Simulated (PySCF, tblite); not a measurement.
# C₃H₂₀ClGe₂NOSi₄, a cluster model of a defect (Si site with back bonds C[SiH3], N([SiH3])[SiH3], OC): infrared bands, NMR shifts, core binding energies and electronic excitations, part 2 of 2

tblite 0.8.0 and PySCF 2.14.0. Atoms count from 0, parts from 1. Earlier steps stand in the parts before.

## (5) X-ray photoelectron lines: SCAN, X2C

The job: settings as JSON, then the geometry in Å.

```
{"job": {"kind": "xps", "holes": 2}, "charge": 0, "multiplicity": 1}
Si    -0.007663     0.100034     0.693512
C     -1.613012     0.563992     1.600433
Si    -3.122662    -0.498877     1.153226
N      1.349527     1.062179     1.171521
Si     2.803229     0.250341     1.700208
Si     1.141058     2.785090     1.190604
O      0.545777    -1.386849     1.047878
C     -0.068998    -2.602084     0.762414
Ge    -0.260002     0.329315    -1.667397
C      1.356863     1.125230    -2.540643
Ge    -0.808001    -1.643672    -3.024483
Cl    -1.810584     1.745299    -2.130639
H     -1.444045     0.530883     2.676596
H     -1.833463     1.602661     1.357973
H     -4.347777     0.274705     1.365001
H     -3.037438    -0.947833    -0.244379
H     -3.161321    -1.685451     2.019844
H      3.774334     1.315413     1.949599
H      2.538639    -0.496250     2.929114
H      3.275243    -0.621738     0.623340
H      0.641674     3.208700     2.502002
H      0.159721     3.112455     0.154243
H      2.433983     3.394281     0.891460
H     -0.968192    -2.731662     1.368695
H     -0.351330    -2.663637    -0.295672
H      0.639458    -3.399257     0.988555
H      1.167639     1.357714    -3.587232
H      1.646231     2.040664    -2.029555
H      2.192295     0.430813    -2.488143
H      0.252325    -2.724106    -3.026346
H     -1.044514    -1.405532    -4.496819
H     -2.038991    -2.422822    -2.614908
```

Method: delta-SCF UKS SCAN, pcX-2 on the ionised atom, pcseg-1 elsewhere, spin-free X2C.

The log of the run:

```text
ground state, core basis on atom 0 (Si), 356 functions
  cycle   1  E = -6065.87829652  |g| = 9.86e-01
  cycle   2  E = -6065.36572908  |g| = 1.77e+00
  cycle   3  E = -6066.08309017  |g| = 2.46e-01
  cycle   4  E = -6066.09638757  |g| = 9.35e-02
  cycle   5  E = -6066.09861186  |g| = 2.61e-02
  cycle   6  E = -6066.09881024  |g| = 8.01e-03
  cycle   7  E = -6066.09883254  |g| = 2.80e-03
  cycle   8  E = -6066.09883120  |g| = 1.26e-03
  cycle   9  E = -6066.09883521  |g| = 3.34e-04
  E(ground) = -6066.46774542 Eh
hole in Si 2p of atom 0
  cycle   1  E = -6061.79596284  |g| = 1.26e+00
  cycle   2  E = -6060.53908422  |g| = 1.81e+00
  cycle   3  E = -6061.95079989  |g| = 5.34e-01
  cycle   4  E = -6062.13309107  |g| = 1.64e-01
  cycle   5  E = -6062.14415799  |g| = 9.68e-02
  cycle   6  E = -6062.14856358  |g| = 2.23e-02
  cycle   7  E = -6062.14877055  |g| = 1.06e-02
  cycle   8  E = -6062.14883420  |g| = 2.82e-03
  cycle   9  E = -6062.14883471  |g| = 7.19e-04
  cycle  10  E = -6062.14883698  |g| = 3.29e-04
  E(ion) = -6062.52705833 Eh   <S^2> = 0.7515   hole on atom = 1.003   binding energy = 107.232 eV
  2p3/2 = 106.982 eV   2p1/2 = 107.607 eV
ground state, core basis on atom 1 (C), 345 functions
  cycle   1  E = -6065.99236460  |g| = 6.27e-02
  cycle   2  E = -6065.99224046  |g| = 3.51e-02
  cycle   3  E = -6065.99238338  |g| = 2.61e-02
  cycle   4  E = -6065.99257591  |g| = 5.56e-03
  cycle   5  E = -6065.99257944  |g| = 1.17e-03
  cycle   6  E = -6065.99258061  |g| = 3.91e-04
  E(ground) = -6066.40281917 Eh
hole in C 1s of atom 1
  cycle   1  E = -6054.74840597  |g| = 1.52e+00
  cycle   2  E = -6053.57847954  |g| = 2.05e+00
  cycle   3  E = -6055.25510040  |g| = 4.16e-01
  cycle   4  E = -6055.30662627  |g| = 2.82e-01
  cycle   5  E = -6055.34357529  |g| = 9.25e-02
  cycle   6  E = -6055.34686222  |g| = 2.92e-02
  cycle   7  E = -6055.34727168  |g| = 9.35e-03
  cycle   8  E = -6055.34731508  |g| = 4.84e-03
  cycle   9  E = -6055.34733091  |g| = 1.48e-03
  cycle  10  E = -6055.34733113  |g| = 9.98e-04
  cycle  11  E = -6055.34733172  |g| = 5.17e-04
  cycle  12  E = -6055.34733257  |g| = 1.41e-04
  E(ion) = -6055.75605932 Eh   <S^2> = 0.7691   hole on atom = 1.000   binding energy = 289.713 eV
```

Wall time 2 min (1 thread of Arm Neoverse V1, shared host); peak memory 1.6 GiB.

Binding energies by hole, beside the orbital energy of the ground state; the difference holds orbital relaxation and, for a density functional, its self-interaction error:

```csv
hole,stands for,environment,ΔSCF (eV; 2p as the shell's mean),−ε (eV),⟨S²⟩
Si2p on Si0,Si0,"silicon bonded to C, Ge, N, O",107.19,97.1,0.752
C1s on C1,C1,"carbon bonded to 2 Si, 2 H",289.71,273.6,0.769
```

With the spin-orbit splitting: Si0 2p3/2 106.98, 2p1/2 107.61 eV. The table gives each 2p level as the mean over the whole 2p shell (two parts 2p3/2, one part 2p1/2), which differs a little from the single hole in the log.

## (6) Excited states and response: PBE0/def2-SVP

The job, as its differences from that of step 5:

```diff
@@ -1,2 +1,2 @@
-{"job": {"kind": "xps", "holes": 2}, "charge": 0, "multiplicity": 1}
+{"job": {"kind": "uv", "xc": "PBE0", "basis": "def2-SVP", "nstates": 6, "ntriplets": 2, "ip": false}, "charge": 0, "multiplicity": 1}
 Si    -0.007663     0.100034     0.693512
```

Level: TDDFT PBE0/def2-SVP, vertical, gas phase, core orbitals frozen in the response.

The log of the run:

```text
coarse grid: 122080 points
cycle   1  E = -6025.8114549238  dE = -4.180e-01  |g| = 9.569e-01  |ddm| = 5.529e+00
cycle   2  E = -6025.5978638744  dE =  2.136e-01  |g| = 1.384e+00  |ddm| = 2.210e+00
cycle   3  E = -6025.9813038425  dE = -3.834e-01  |g| = 1.546e-01  |ddm| = 1.507e+00
cycle   4  E = -6025.9859701221  dE = -4.666e-03  |g| = 5.363e-02  |ddm| = 2.128e-01
cycle   5  E = -6025.9865688160  dE = -5.987e-04  |g| = 1.314e-02  |ddm| = 6.743e-02
cycle   6  E = -6025.9866192068  dE = -5.039e-05  |g| = 2.669e-03  |ddm| = 2.141e-02
cycle   7  E = -6025.9866206940  dE = -1.487e-06  |g| = 8.491e-04  |ddm| = 3.579e-03
final grid: 248792 points
cycle   8  E = -6025.9865355179  dE = -6.172e-08  |g| = 1.203e-03  |ddm| = 4.428e-03
cycle   9  E = -6025.9865350985  dE =  4.194e-07  |g| = 1.829e-03  |ddm| = 3.193e-03
cycle  10  E = -6025.9865358326  dE = -7.341e-07  |g| = 1.668e-04  |ddm| = 1.910e-03
cycle  11  E = -6025.9865358383  dE = -5.683e-09  |g| = 1.739e-05  |ddm| = 1.621e-04
cycle  12  E = -6025.9865358383  dE = -8.185e-11  |g| = 6.007e-06  |ddm| = 3.022e-05
converged SCF energy = -6025.9865358383

Static polarisability (au): isotropic 202.490, principal 185.801 198.977 222.692

Singlet excitations
state   eV       nm        f      main configurations
  1   5.2661    235.4   0.04416   H->L 0.91
  2   5.5652    222.8   0.09047   H->L+1 0.89
  3   6.0234    205.8   0.00987   H-1->L 0.83, H-1->L+1 0.11
  4   6.2599    198.1   0.00716   H-2->L 0.67, H->L+2 0.27
  5   6.3644    194.8   0.03207   H->L+2 0.65, H-2->L 0.26
  6   6.4610    191.9   0.04681   H->L+3 0.44, H-2->L+1 0.23, H-1->L+1 0.22

Triplet excitations (Tamm-Dancoff, eV): 4.7228 5.0790
```

It took 3.5 min on 1 thread of Arm Neoverse V1, shared host; peak memory 2 GiB.

The orbitals next to the gap, with their largest atomic shares:

```csv
orbital,eV,atoms
HOMO−3,-8.63,"O6 29 %, Cl11 21 %, C1 9 %"
HOMO−2,-7.99,"N3 29 %, O6 12 %, Cl11 11 %"
HOMO−1,-7.81,"Cl11 32 %, Ge8 18 %, C9 18 %"
HOMO,-6.95,"N3 23 %, Ge8 18 %, Cl11 11 %"
LUMO,-0.60,"Ge8 33 %, Si0 20 %, Ge10 14 %"
LUMO+1,-0.29,"Ge8 36 %, Ge10 12 %, Si0 10 %"
LUMO+2,0.40,"Si2 17 %, Ge8 13 %, Ge10 9 %"
```

With each of the 6 states as a Gaussian band of 0.4 eV half-width at 1/e, the curve within the window shown has maxima at 225 nm (ε 4,900), 194 nm (ε 3,600) L/(mol cm). Beyond the last state computed it falls off for lack of states. The curve at chosen wavelengths:

```
 nm  ε (L/mol/cm)
183          1640
186          2429
190          3294
193          3596
196          3565
199          3311
203          2938
206          2840
209          2984
213          3504
216          4013
219          4486
222          4815
226          4925
229          4751
232          4393
235          3905
239          3156
242          2587
245          2056
249          1446
252          1075
255           778
258           549
262           332
265           222
```

Further results of this job:

```csv
property,computed
dipole moment (D),1.99
polarisability (Å³),30.01
HOMO–LUMO gap (eV),6.36
−ε(HOMO) (eV),6.95
```

## (7) Shielding tensors: wB97X-D/STO-3G in acetonitrile

The job, as its differences from that of step 6:

```diff
@@ -1,2 +1,2 @@
-{"job": {"kind": "uv", "xc": "PBE0", "basis": "def2-SVP", "nstates": 6, "ntriplets": 2, "ip": false}, "charge": 0, "multiplicity": 1}
+{"job": {"kind": "nmr", "xc": "wB97X-D", "basis": "STO-3G", "pop": false, "solvent": "acetonitrile", "scf": {"guess": "huckel"}}, "charge": 0, "multiplicity": 1}
 Si    -0.007663     0.100034     0.693512
```

Method: GIAO wB97X-D/STO-3G NMR shielding, non-relativistic, IEF-PCM acetonitrile.

The log of the run:

```text
final grid: 248792 points
cycle   1  E = -5953.0019338603  dE = -5.566e+00  |g| = 4.124e+00  |ddm| = 1.369e+01
cycle   2  E = -5885.6544106426  dE =  6.735e+01  |g| = 8.576e+00  |ddm| = 1.541e+01
cycle   3  E = -5955.6132123635  dE = -6.996e+01  |g| = 2.415e+00  |ddm| = 1.407e+01
cycle   4  E = -5959.0409209322  dE = -3.428e+00  |g| = 7.794e-01  |ddm| = 6.046e+00
cycle   5  E = -5959.2342557382  dE = -1.933e-01  |g| = 2.566e-01  |ddm| = 1.422e+00
cycle   6  E = -5959.2509753371  dE = -1.672e-02  |g| = 1.454e-01  |ddm| = 2.997e-01
cycle   7  E = -5959.2582422296  dE = -7.267e-03  |g| = 7.473e-02  |ddm| = 1.850e-01
cycle   8  E = -5959.2608641326  dE = -2.622e-03  |g| = 1.219e-02  |ddm| = 1.624e-01
cycle   9  E = -5959.2609298388  dE = -6.571e-05  |g| = 5.006e-03  |ddm| = 3.536e-02
cycle  10  E = -5959.2609388411  dE = -9.002e-06  |g| = 1.140e-03  |ddm| = 8.256e-03
cycle  11  E = -5959.2609394872  dE = -6.460e-07  |g| = 2.426e-04  |ddm| = 2.686e-03
cycle  12  E = -5959.2609395321  dE = -4.493e-08  |g| = 8.808e-05  |ddm| = 8.518e-04
cycle  13  E = -5959.2609395364  dE = -4.304e-09  |g| = 3.415e-05  |ddm| = 2.485e-04
cycle  14  E = -5959.2609395372  dE = -7.622e-10  |g| = 9.167e-06  |ddm| = 1.109e-04
converged SCF energy = -5959.2609395372

GIAO shielding tensors (ppm)
atom      isotropic    diamagn.    paramagn.     s11        s22        s33       span
  0 Si     519.416     877.696    -358.280    469.075    510.624    578.550    109.476
  1 C      248.782     251.490      -2.708    238.482    247.465    260.400     21.918
  2 Si     589.997     871.364    -281.366    567.084    570.447    632.462     65.378
  3 N      410.937     321.692      89.245    366.058    414.466    452.286     86.228
  4 Si     574.398     871.182    -296.785    521.080    547.185    654.928    133.848
  5 Si     575.782     872.029    -296.247    527.333    546.330    653.683    126.349
  6 O      425.352     387.847      37.505    323.561    439.044    513.452    189.891
  7 C      189.543     251.690     -62.148    167.058    170.368    231.202     64.145
  8 Ge    2083.565    2739.867    -656.302   1861.292   2024.157   2365.244    503.952
  9 C      234.455     247.340     -12.885    231.846    234.041    237.477      5.631
 10 Ge    2255.783    2731.253    -475.470   2179.823   2289.302   2298.224    118.400
 11 Cl    1258.164    1134.327     123.837   1088.093   1325.769   1360.631    272.538
 12 H       33.427      34.115      -0.688     25.780     30.628     43.872     18.092
 13 H       33.511      36.126      -2.615     27.589     31.869     41.075     13.486
 14 H       31.459      31.088       0.372     27.088     27.798     39.492     12.404
 15 H       31.874      36.922      -5.048     26.136     33.001     36.484     10.348
 16 H       31.545      33.065      -1.519     26.974     29.247     38.416     11.442
 17 H       31.385      32.242      -0.857     25.670     29.174     39.309     13.639
 18 H       31.199      33.573      -2.374     25.969     29.212     38.415     12.446
 19 H       31.193      35.664      -4.470     26.044     30.303     37.233     11.188
 20 H       31.137      32.841      -1.704     26.524     28.092     38.795     12.271
 21 H       31.296      36.716      -5.420     25.167     33.308     35.412     10.245
 22 H       31.172      33.179      -2.007     26.525     27.957     39.034     12.509
 23 H       31.552      35.802      -4.250     26.135     30.636     37.887     11.752
 24 H       32.023      38.836      -6.813     25.094     32.566     38.410     13.316
 25 H       30.903      32.856      -1.952     25.718     27.354     39.637     13.919
 26 H       32.332      30.851       1.481     25.083     28.919     42.993     17.911
 27 H       32.443      34.233      -1.790     24.981     31.585     40.763     15.782
 28 H       32.890      33.950      -1.060     27.222     29.398     42.050     14.828
 29 H       31.538      33.765      -2.228     24.129     26.471     44.014     19.884
 30 H       31.200      31.206      -0.006     23.240     25.311     45.050     21.810
 31 H       31.460      33.559      -2.099     23.792     27.271     43.318     19.526
```

It took 73 s on 1 thread of Arm Neoverse V1, shared host; peak memory 1.9 GiB.

A minimal basis is unusable here, so the run is left out of the summary.

## (8) NMR shieldings: B97-D/STO-3G

The job, as its differences from that of step 7:

```diff
@@ -1,2 +1,2 @@
-{"job": {"kind": "nmr", "xc": "wB97X-D", "basis": "STO-3G", "pop": false, "solvent": "acetonitrile", "scf": {"guess": "huckel"}}, "charge": 0, "multiplicity": 1}
+{"job": {"kind": "nmr", "xc": "B97-D", "basis": "STO-3G", "pop": true, "scf": {"max_cycle": 93}, "iso": false}, "charge": 0, "multiplicity": 2}
 Si    -0.007663     0.100034     0.693512
```

Level: B97-D/STO-3G.

The log of the run:

```text
RuntimeError: Electron number 190 and spin 1 are not consistent
Note mol.spin = 2S = Nalpha - Nbeta, not 2S+1
```

Hardware: 1 thread of Arm Neoverse V1, shared host.

Diagnosis: Charge and multiplicity don't fit the number of electrons: an even count needs an odd multiplicity, and the reverse. Cure: mend the charge or the multiplicity.

## (9) What came out

What follows sums up all 2 parts.

| quantity | value |
| --- | --- |
| strongest single infrared mode (GFN2-xTB) | 798 cm⁻¹ |
| ¹³C shifts against TMS (PBE0/pcSseg-1) | 53.6, 9.1, -2.5 ppm |
| ¹H shifts against TMS (PBE0/pcSseg-1) | 4.82, 4.72, 4.70, 4.66, 4.66, 4.52, 4.34, 4.18, 4.16, 4.02, 3.96, 3.91, 3.78, 3.65 ppm and more |
| ²⁹Si shifts against TMS (PBE0/pcSseg-1) | 6.3, -51.6, -55.8, -78.9 ppm |
| ¹⁵N shifts against NH3 (PBE0/pcSseg-1) | 12.3 ppm |
| ¹⁷O shifts against H2O (PBE0/pcSseg-1) | 36.3 ppm |
| ⁷³Ge shifts against GeMe4 (PBE0/pcSseg-1) | -29, -319 ppm |
| surface potential, least and greatest | -0.74 V and 1.13 V |
| Si2p binding energies, SCAN/pcX-2 (standing for 1 of 4 atoms) | Si0 107.19 eV |
| C1s binding energies, SCAN/pcX-2 (standing for 1 of 3 atoms) | C1 289.71 eV |
| lowest singlet (PBE0/def2-SVP) | 5.27 eV (235 nm), f = 0.044 |
| brightest single state of those computed | state 2, 5.57 eV, f = 0.090 |
| lowest triplet | 4.72 eV |
| runs | 7, of which 1 failed and 1 ended on unsound input |

What this shows: No mode is imaginary at GFN2-xTB; the softest lies at 22 cm⁻¹. At PBE0/pcSseg-1: The widest tensor belongs to Ge8: span 345 ppm, with a paramagnetic part of -1404 ppm. By nearest atom (PBE0/pcSseg-1), the HOMO sits on N3 25 %; Ge8 16 % and the LUMO on Ge8 24 %; Si0 14 %. The first singlet state (HOMO→LUMO 0.91) lies at 5.27 eV and is weak; of the 6 states computed, the strongest absorption comes from state 2 at 5.57 eV (the last state computed is bright too, and its partners may lie past the list). The lowest triplet lies 0.54 eV below the lowest singlet (triplets in Tamm-Dancoff, singlets in full TDDFT). Spin-orbit coupling is left out, which matters for shieldings and couplings at and beside the heavy atoms. A capped cluster stands for the solid here, so long-range fields and strain are missing, and bands or shifts of the capping hydrogens have no counterpart in it.
